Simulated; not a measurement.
**SrSnP: further runs on the relaxed cell**

The task here is to estimate one member of a computed series from the others.

Program: an electronic-structure code. Level of theory: DFT PBE, scalar-relativistic, plane waves, PAW. These are calculated values, not measurements.

1 further run of the same task is left out (set aside as unsound or not needed).

## Starting point

The structure is tetragonal, space group P4/nmm (No. 129). Conventional cell: a = 4.391 Å, b = 4.391 Å, c = 9.042 Å, α = 90.00°, β = 90.00°, γ = 90.00°. Around Sr (site symmetry 4mm) lie 5 P at 3.06 to 3.11 Å and 1 Sn at 3.49 Å. Sn (site symmetry 4mm) is surrounded by 1 P at 2.48 Å. P (site symmetry 4mm) is surrounded by 1 Sn at 2.48 Å and 5 Sr at 3.06 to 3.11 Å.

As a file:

```xyz
6
Lattice="4.3905 0.0000 0.0000 0.0000 4.3905 0.0000 0.0000 0.0000 9.0421" Properties=species:S:1:pos:R:3 pbc="T T T"
Sr    0.0000    2.1953    6.0230
Sr    2.1953    0.0000    3.0191
Sn    2.1953    0.0000    8.5666
Sn    0.0000    2.1953    0.4754
P     0.0000    2.1953    2.9587
P     2.1953    0.0000    6.0834
```

It goes back to an entry of the Materials Project, which need not be the stable form.

This cell was relaxed beforehand with the same method: volume 29.05 Å³/atom, gap on the mesh none (metal).

The first run:

Contents of input.yaml:

```yaml
crystal:
  lattice:
    - [4.3905444651, 0.0, 0.0]
    - [0.0, 4.3905444651, 0.0]
    - [0.0, 0.0, 9.0420599606]
  atoms:
    - { symbol: Sr, position: [0.0, 0.5, 0.6661083215] }
    - { symbol: Sr, position: [0.5, 0.0, 0.3338916785] }
    - { symbol: Sn, position: [0.5, 0.0, 0.9474206798] }
    - { symbol: Sn, position: [0.0, 0.5, 0.0525793202] }
    - { symbol: P, position: [0.0, 0.5, 0.3272117679] }
    - { symbol: P, position: [0.5, 0.0, 0.6727882321] }
basis:
  ecutwfc: 420
kpoints:
  mp_grid: { grid: [8, 8, 4] }
hamiltonian:
  xc: pbesol
scf:
  occupations: { method: gaussian, width: 0.1 }
output:
  forces: true
  stress: true
  eigenvalues: true
relax:
  adjacent_minimum: "off"
  f_tol: 0.005
  max_steps: 50
  cell: { stress_tol: 0.05 }
```

The run is started by

```bash
> dft run input.yaml --threads 2 --pin off --max-ram 5120MiB --backend cpu --events-out ev --progress --plain --runs-dir out
```

Steps of the session up to this table: The cell under PBEsol; Relaxing with PBE+D3(BJ); The cell under LDA; Relaxing with r2SCAN.

One of the session's tables, all rows but one given; the rest of the session is left out.

| functional | a (Å) | b (Å) | c (Å) | volume (Å³/atom) |
| --- | --- | --- | --- | --- |
| PBE | 4.391 | 4.391 | 9.042 | 29.05 |
| PBEsol | 4.321 | 4.321 | 8.889 | 27.66 |
| PBE+D3(BJ) | 4.327 | 4.327 | 8.912 | 27.81 |
| LDA | 4.279 | 4.279 | 8.777 | 26.78 |
| r2SCAN | ? | ? | ? | ? |

Estimate the missing values for r2SCAN.

**Answer.** a (Å): 4.378; b (Å): 4.378; c (Å): 8.985; volume (Å³/atom): 28.70. In the column «a (Å)» it lies between PBE+D3(BJ) (4.327) and PBE (4.391).

The volumes rise in the order LDA, PBEsol, PBE+D3(BJ), r2SCAN, PBE, over 8.5 %.

Wall-clock times with 6 atoms in the input, where recorded: PBE+D3(BJ) cell relaxation, 1.9 min; PBEsol cell relaxation, 2.1 min; PBE cell relaxation, 2.1 min; LDA cell relaxation, 2.2 min; r2SCAN cell relaxation, 4.8 min. They ran on 2 threads of Arm Neoverse N1. The times give a sense of scale, and aren't a controlled comparison. The hosts were shared, and the program was a development build.
